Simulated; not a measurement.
# Alloy of ZnO and CdO (90 of 96 Zn sites exchanged), 192 atoms

Aim: relax the alloy cell and compare the gap by PBEsol and HSE06.

Method: density functional theory, PAW datasets, plane waves.

**1. The starting cell**

192 atoms (90 Cd, 6 Zn, 96 O); a = 14.398 Å, b = 18.703 Å, c = 11.267 Å, α = 90.00°, β = 90.00°, γ = 90.00°. All atoms were shaken off their sites by about 0.02 Å along each axis.

The runs, in order: (2) PBEsol cell relaxation at the single k point (½, ½, ½), on 1 × NVIDIA GB200 with 8 threads of Arm Neoverse-V2; (3) HSE06 single point at the Γ point alone, on 1 × NVIDIA GB200 with 8 threads of Arm Neoverse-V2.

**2. PBEsol relaxation of the cell and the positions**

File in.yaml:

```yaml
crystal:
  lattice:
    - [14.397862, 0.000000, 0.000000]
    - [0.000000, 18.703372, 0.000000]
    - [0.000000, 0.000000, 11.267056]
  atoms:
    - { symbol: Cd, position: [0.124693, 0.055997, 0.250208] }
    - { symbol: Cd, position: [0.124833, 0.056418, 0.747040] }
    - { symbol: Cd, position: [0.999264, 0.220760, 0.245049] }
    - { symbol: Cd, position: [0.000725, 0.222423, 0.745924] }
    - { symbol: Cd, position: [0.374734, 0.055746, 0.248148] }
    - { symbol: Cd, position: [0.375821, 0.055352, 0.748746] }
    - { symbol: Cd, position: [0.250746, 0.224771, 0.247384] }
    - { symbol: Cd, position: [0.251127, 0.223456, 0.746754] }
    - { symbol: Cd, position: [0.124205, 0.387989, 0.248949] }
    - { symbol: Cd, position: [0.126986, 0.388247, 0.746843] }
    - { symbol: Cd, position: [0.001419, 0.553308, 0.246539] }
    - { symbol: Cd, position: [0.999327, 0.555886, 0.745504] }
    - { symbol: Cd, position: [0.622964, 0.056408, 0.247355] }
    - { symbol: Cd, position: [0.501059, 0.222193, 0.245502] }
    - { symbol: Cd, position: [0.500798, 0.221504, 0.747134] }
    - { symbol: Cd, position: [0.375956, 0.387798, 0.243926] }
    - { symbol: Cd, position: [0.374988, 0.388590, 0.748828] }
    - { symbol: Cd, position: [0.250851, 0.556691, 0.244818] }
    - { symbol: Cd, position: [0.250614, 0.555107, 0.747699] }
    - { symbol: Cd, position: [0.124847, 0.720128, 0.746020] }
    - { symbol: Cd, position: [0.998951, 0.888131, 0.250695] }
    - { symbol: Cd, position: [0.998126, 0.889009, 0.749716] }
    - { symbol: Cd, position: [0.874971, 0.053987, 0.249703] }
    - { symbol: Cd, position: [0.876244, 0.056030, 0.745160] }
    - { symbol: Cd, position: [0.751154, 0.222865, 0.745637] }
    - { symbol: Cd, position: [0.625051, 0.387924, 0.248857] }
    - { symbol: Cd, position: [0.626547, 0.389508, 0.747667] }
    - { symbol: Cd, position: [0.501849, 0.556648, 0.246457] }
    - { symbol: Cd, position: [0.501888, 0.555885, 0.748887] }
    - { symbol: Cd, position: [0.375038, 0.723487, 0.247690] }
    - { symbol: Cd, position: [0.375764, 0.724395, 0.744829] }
    - { symbol: Cd, position: [0.249782, 0.890384, 0.246660] }
    - { symbol: Cd, position: [0.250249, 0.890314, 0.747459] }
    - { symbol: Cd, position: [0.875111, 0.391240, 0.249352] }
    - { symbol: Cd, position: [0.874846, 0.388784, 0.747100] }
    - { symbol: Cd, position: [0.751088, 0.554650, 0.244805] }
    - { symbol: Cd, position: [0.752134, 0.554681, 0.745942] }
    - { symbol: Cd, position: [0.624588, 0.721188, 0.246001] }
    - { symbol: Cd, position: [0.623461, 0.723200, 0.746910] }
    - { symbol: Cd, position: [0.499070, 0.888007, 0.244895] }
    - { symbol: Cd, position: [0.499687, 0.889635, 0.744969] }
    - { symbol: Cd, position: [0.874945, 0.720982, 0.246297] }
    - { symbol: Cd, position: [0.876487, 0.720838, 0.747865] }
    - { symbol: Cd, position: [0.748895, 0.889861, 0.246909] }
    - { symbol: Cd, position: [0.751336, 0.888167, 0.745847] }
    - { symbol: Cd, position: [0.000058, 0.111687, 0.497800] }
    - { symbol: Cd, position: [0.999843, 0.111078, 0.999393] }
    - { symbol: Cd, position: [0.247551, 0.113099, 0.493854] }
    - { symbol: Cd, position: [0.250046, 0.111746, 0.996017] }
    - { symbol: Cd, position: [0.126866, 0.276348, 0.497182] }
    - { symbol: Cd, position: [0.124680, 0.277832, 0.997080] }
    - { symbol: Cd, position: [0.999721, 0.444299, 0.493440] }
    - { symbol: Cd, position: [0.997492, 0.445149, 0.997900] }
    - { symbol: Cd, position: [0.499463, 0.113477, 0.495768] }
    - { symbol: Cd, position: [0.499028, 0.112567, 0.997209] }
    - { symbol: Cd, position: [0.374388, 0.274381, 0.497259] }
    - { symbol: Cd, position: [0.376159, 0.278928, 0.995787] }
    - { symbol: Cd, position: [0.250177, 0.443599, 0.494960] }
    - { symbol: Cd, position: [0.249902, 0.442716, 0.998173] }
    - { symbol: Cd, position: [0.124904, 0.611503, 0.499389] }
    - { symbol: Cd, position: [0.126044, 0.610812, 0.994773] }
    - { symbol: Cd, position: [0.998045, 0.777991, 0.498067] }
    - { symbol: Cd, position: [0.999766, 0.779075, 0.997644] }
    - { symbol: Cd, position: [0.751471, 0.110253, 0.497124] }
    - { symbol: Cd, position: [0.623622, 0.278539, 0.494955] }
    - { symbol: Cd, position: [0.625093, 0.275820, 0.993936] }
    - { symbol: Cd, position: [0.498404, 0.444309, 0.498734] }
    - { symbol: Cd, position: [0.499443, 0.444781, 0.995890] }
    - { symbol: Cd, position: [0.374867, 0.610020, 0.496436] }
    - { symbol: Cd, position: [0.374845, 0.611489, 0.995699] }
    - { symbol: Cd, position: [0.249536, 0.778675, 0.496443] }
    - { symbol: Cd, position: [0.251427, 0.779246, 0.998035] }
    - { symbol: Cd, position: [0.125029, 0.942853, 0.495909] }
    - { symbol: Cd, position: [0.125388, 0.945646, 0.000530] }
    - { symbol: Cd, position: [0.874537, 0.277490, 0.493205] }
    - { symbol: Cd, position: [0.875051, 0.276616, 0.997592] }
    - { symbol: Cd, position: [0.747707, 0.442326, 0.495624] }
    - { symbol: Cd, position: [0.749376, 0.444881, 0.997738] }
    - { symbol: Cd, position: [0.626352, 0.610647, 0.495584] }
    - { symbol: Cd, position: [0.625089, 0.608415, 0.994454] }
    - { symbol: Cd, position: [0.500879, 0.778814, 0.997358] }
    - { symbol: Cd, position: [0.373375, 0.944951, 0.498293] }
    - { symbol: Cd, position: [0.875549, 0.610953, 0.496955] }
    - { symbol: Cd, position: [0.875426, 0.610908, 0.996958] }
    - { symbol: Cd, position: [0.753658, 0.777614, 0.496536] }
    - { symbol: Cd, position: [0.752090, 0.776784, 0.996932] }
    - { symbol: Cd, position: [0.627585, 0.946963, 0.499918] }
    - { symbol: Cd, position: [0.625572, 0.943705, 0.997089] }
    - { symbol: Cd, position: [0.874226, 0.945540, 0.493703] }
    - { symbol: Cd, position: [0.874650, 0.944060, 0.993891] }
    - { symbol: Zn, position: [0.626634, 0.054914, 0.746580] }
    - { symbol: Zn, position: [0.125961, 0.721518, 0.248425] }
    - { symbol: Zn, position: [0.747708, 0.222911, 0.247407] }
    - { symbol: Zn, position: [0.747762, 0.110057, 0.997419] }
    - { symbol: Zn, position: [0.498866, 0.777099, 0.494331] }
    - { symbol: Zn, position: [0.376095, 0.943776, 0.997895] }
    - { symbol: O, position: [0.001458, 0.114073, 0.190254] }
    - { symbol: O, position: [0.000901, 0.111994, 0.688402] }
    - { symbol: O, position: [0.251025, 0.109807, 0.189807] }
    - { symbol: O, position: [0.250814, 0.109981, 0.690379] }
    - { symbol: O, position: [0.124047, 0.278009, 0.192085] }
    - { symbol: O, position: [0.123248, 0.276032, 0.688373] }
    - { symbol: O, position: [0.999850, 0.445210, 0.189665] }
    - { symbol: O, position: [0.999879, 0.444796, 0.690118] }
    - { symbol: O, position: [0.500485, 0.112604, 0.190782] }
    - { symbol: O, position: [0.499899, 0.112155, 0.689302] }
    - { symbol: O, position: [0.372538, 0.278974, 0.190793] }
    - { symbol: O, position: [0.376514, 0.277783, 0.689888] }
    - { symbol: O, position: [0.251210, 0.443865, 0.188336] }
    - { symbol: O, position: [0.249732, 0.443378, 0.690965] }
    - { symbol: O, position: [0.123107, 0.611270, 0.191256] }
    - { symbol: O, position: [0.126621, 0.611304, 0.689700] }
    - { symbol: O, position: [0.997740, 0.777891, 0.191634] }
    - { symbol: O, position: [0.998705, 0.776278, 0.691265] }
    - { symbol: O, position: [0.750817, 0.110941, 0.190232] }
    - { symbol: O, position: [0.748988, 0.108773, 0.690772] }
    - { symbol: O, position: [0.624523, 0.276867, 0.191472] }
    - { symbol: O, position: [0.626251, 0.277978, 0.692009] }
    - { symbol: O, position: [0.501206, 0.443615, 0.192925] }
    - { symbol: O, position: [0.498840, 0.442611, 0.689634] }
    - { symbol: O, position: [0.373793, 0.610907, 0.190247] }
    - { symbol: O, position: [0.375362, 0.609446, 0.689585] }
    - { symbol: O, position: [0.250920, 0.779094, 0.193766] }
    - { symbol: O, position: [0.249952, 0.778983, 0.695502] }
    - { symbol: O, position: [0.124842, 0.943444, 0.193243] }
    - { symbol: O, position: [0.125808, 0.944873, 0.693007] }
    - { symbol: O, position: [0.871308, 0.278538, 0.193279] }
    - { symbol: O, position: [0.875687, 0.278481, 0.691357] }
    - { symbol: O, position: [0.749419, 0.443352, 0.195505] }
    - { symbol: O, position: [0.751162, 0.445470, 0.691768] }
    - { symbol: O, position: [0.624610, 0.611042, 0.189036] }
    - { symbol: O, position: [0.628860, 0.612584, 0.692264] }
    - { symbol: O, position: [0.501011, 0.778792, 0.190176] }
    - { symbol: O, position: [0.500127, 0.777357, 0.688647] }
    - { symbol: O, position: [0.374710, 0.944116, 0.190441] }
    - { symbol: O, position: [0.375154, 0.944469, 0.693404] }
    - { symbol: O, position: [0.874545, 0.609773, 0.192811] }
    - { symbol: O, position: [0.873326, 0.612006, 0.691445] }
    - { symbol: O, position: [0.750127, 0.777260, 0.192371] }
    - { symbol: O, position: [0.749942, 0.779563, 0.691759] }
    - { symbol: O, position: [0.624608, 0.944541, 0.192628] }
    - { symbol: O, position: [0.625804, 0.947384, 0.692209] }
    - { symbol: O, position: [0.874801, 0.943415, 0.192827] }
    - { symbol: O, position: [0.874974, 0.944530, 0.691715] }
    - { symbol: O, position: [0.124344, 0.055906, 0.440103] }
    - { symbol: O, position: [0.128246, 0.054295, 0.941928] }
    - { symbol: O, position: [0.998100, 0.222376, 0.443725] }
    - { symbol: O, position: [0.000203, 0.220166, 0.938346] }
    - { symbol: O, position: [0.377723, 0.055220, 0.438289] }
    - { symbol: O, position: [0.374457, 0.053284, 0.940793] }
    - { symbol: O, position: [0.247869, 0.223639, 0.441343] }
    - { symbol: O, position: [0.252408, 0.223668, 0.944652] }
    - { symbol: O, position: [0.125244, 0.389610, 0.437335] }
    - { symbol: O, position: [0.123384, 0.389365, 0.940103] }
    - { symbol: O, position: [0.998408, 0.556217, 0.447114] }
    - { symbol: O, position: [0.001207, 0.554446, 0.940860] }
    - { symbol: O, position: [0.625962, 0.056303, 0.442476] }
    - { symbol: O, position: [0.626245, 0.056203, 0.942528] }
    - { symbol: O, position: [0.498430, 0.224017, 0.444033] }
    - { symbol: O, position: [0.497991, 0.220828, 0.940254] }
    - { symbol: O, position: [0.373493, 0.389888, 0.439642] }
    - { symbol: O, position: [0.374542, 0.390630, 0.941383] }
    - { symbol: O, position: [0.251095, 0.557130, 0.440599] }
    - { symbol: O, position: [0.250008, 0.557169, 0.940779] }
    - { symbol: O, position: [0.124230, 0.721549, 0.440940] }
    - { symbol: O, position: [0.124131, 0.722300, 0.940361] }
    - { symbol: O, position: [0.999266, 0.888367, 0.443433] }
    - { symbol: O, position: [0.000609, 0.888136, 0.936946] }
    - { symbol: O, position: [0.875249, 0.055879, 0.440794] }
    - { symbol: O, position: [0.873737, 0.055658, 0.941390] }
    - { symbol: O, position: [0.749835, 0.223960, 0.440792] }
    - { symbol: O, position: [0.749644, 0.222084, 0.942261] }
    - { symbol: O, position: [0.623676, 0.391721, 0.442363] }
    - { symbol: O, position: [0.623821, 0.390302, 0.940984] }
    - { symbol: O, position: [0.498784, 0.553886, 0.439913] }
    - { symbol: O, position: [0.498307, 0.554604, 0.939257] }
    - { symbol: O, position: [0.374632, 0.722464, 0.440156] }
    - { symbol: O, position: [0.372842, 0.721210, 0.940260] }
    - { symbol: O, position: [0.251611, 0.888327, 0.439885] }
    - { symbol: O, position: [0.249313, 0.890364, 0.944551] }
    - { symbol: O, position: [0.875859, 0.389961, 0.441974] }
    - { symbol: O, position: [0.876434, 0.391067, 0.942208] }
    - { symbol: O, position: [0.748585, 0.556870, 0.441472] }
    - { symbol: O, position: [0.751096, 0.556518, 0.942485] }
    - { symbol: O, position: [0.627217, 0.721956, 0.443996] }
    - { symbol: O, position: [0.623582, 0.720703, 0.939528] }
    - { symbol: O, position: [0.499400, 0.889432, 0.442360] }
    - { symbol: O, position: [0.501042, 0.888129, 0.944311] }
    - { symbol: O, position: [0.875045, 0.722088, 0.441869] }
    - { symbol: O, position: [0.877073, 0.720355, 0.944633] }
    - { symbol: O, position: [0.751186, 0.886796, 0.441830] }
    - { symbol: O, position: [0.747575, 0.889095, 0.938345] }
kpoints:
  mp_grid: { grid: [1, 1, 1], shift: [0.5, 0.5, 0.5] }
hamiltonian:
  xc: pbesol
scf:
  occupations: { method: fermi_dirac, width: 0.01 }
relax:
  f_tol: 0.03
  max_steps: 80
  escape_saddle: false
  adjacent_minimum: "off"
  cell: { fix: [alpha, beta, gamma] }
output:
  forces: true
  eigenvalues: true
  populations: true
```

On the command line:

```console
$ dft run in.yaml --threads 8 --pin off --max-ram 118750MiB --runs-dir r --events-out ev --progress --plain --backend cuda --devices 0, --max-vram 170GiB
```

The log of this run was not kept. Its report gave:

| item | value |
| --- | --- |
| plane waves | 59213 |
| k points | 1 |
| bands | 1469 |
| electrons | 2448 |
| SCF iterations of the last step | 7 |
| free energy (eV) | -810046.4756 |
| E at zero smearing (eV) | -810046.4756 |
| Fermi energy (eV) | 9.542 |
| largest force (eV/Å) | 0.024 on atom 94 |
| pressure (GPa) | 0.00 |

Run time: 11 s. Hardware: 1 × NVIDIA GB200 with 8 threads of Arm Neoverse-V2, shared host; peak host memory 3.3 GiB.

Recorded steps of the relaxation (solves on a freshly chosen basis count as rows, and their energies jump a little):

| accepted step | energy change (eV) | largest force component (eV/Å) | SCF cycles | pressure (GPa) |
| --- | --- | --- | --- | --- |
| 1 | 0.000 | 1.401 | 11 | 0.61 |
| 2 | -3.731 | 0.817 | 8 | -0.44 |
| 3 | -4.731 | 0.121 | 7 | -0.10 |
| 4 | -4.765 | 0.022 | 7 | 0.00 |
| 5 | -4.758 | 0.022 | 7 | 0.00 |

Largest shifts, less the median shift:

| atom | shift (Å) | dx | dy | dz |
| --- | --- | --- | --- | --- |
| O171 | 0.275 | -0.009 | -0.129 | -0.243 |
| O106 | 0.260 | 0.163 | -0.154 | 0.132 |
| O115 | 0.240 | -0.033 | 0.167 | -0.169 |
| O185 | 0.231 | -0.198 | 0.114 | 0.036 |
| O158 | 0.225 | 0.159 | 0.085 | -0.135 |
| O177 | 0.223 | 0.177 | 0.109 | 0.082 |
| O113 | 0.222 | 0.195 | -0.078 | 0.072 |
| O188 | 0.207 | -0.143 | 0.150 | -0.013 |

|  | before | after | change |
| --- | --- | --- | --- |
| a (Å) | 14.398 | 14.340 | -0.40 % |
| b (Å) | 18.703 | 18.686 | -0.09 % |
| c (Å) | 11.267 | 11.304 | +0.33 % |
| volume (Å³/atom) | 15.803 | 15.777 | -0.16 % |

Bonds in the relaxed cell, counted within a distance cut:

| pair | count | mean (Å) | spread (Å) | least | most |
| --- | --- | --- | --- | --- | --- |
| Cd–O | 360 | 2.188 | 0.012 | 2.166 | 2.225 |
| O–Zn | 24 | 1.984 | 0.009 | 1.968 | 2.006 |

Spacing of the frontier levels at the single k point (½, ½, ½): 1.68 eV (8.701 to 10.385 eV).

[end of part 1 of 2]
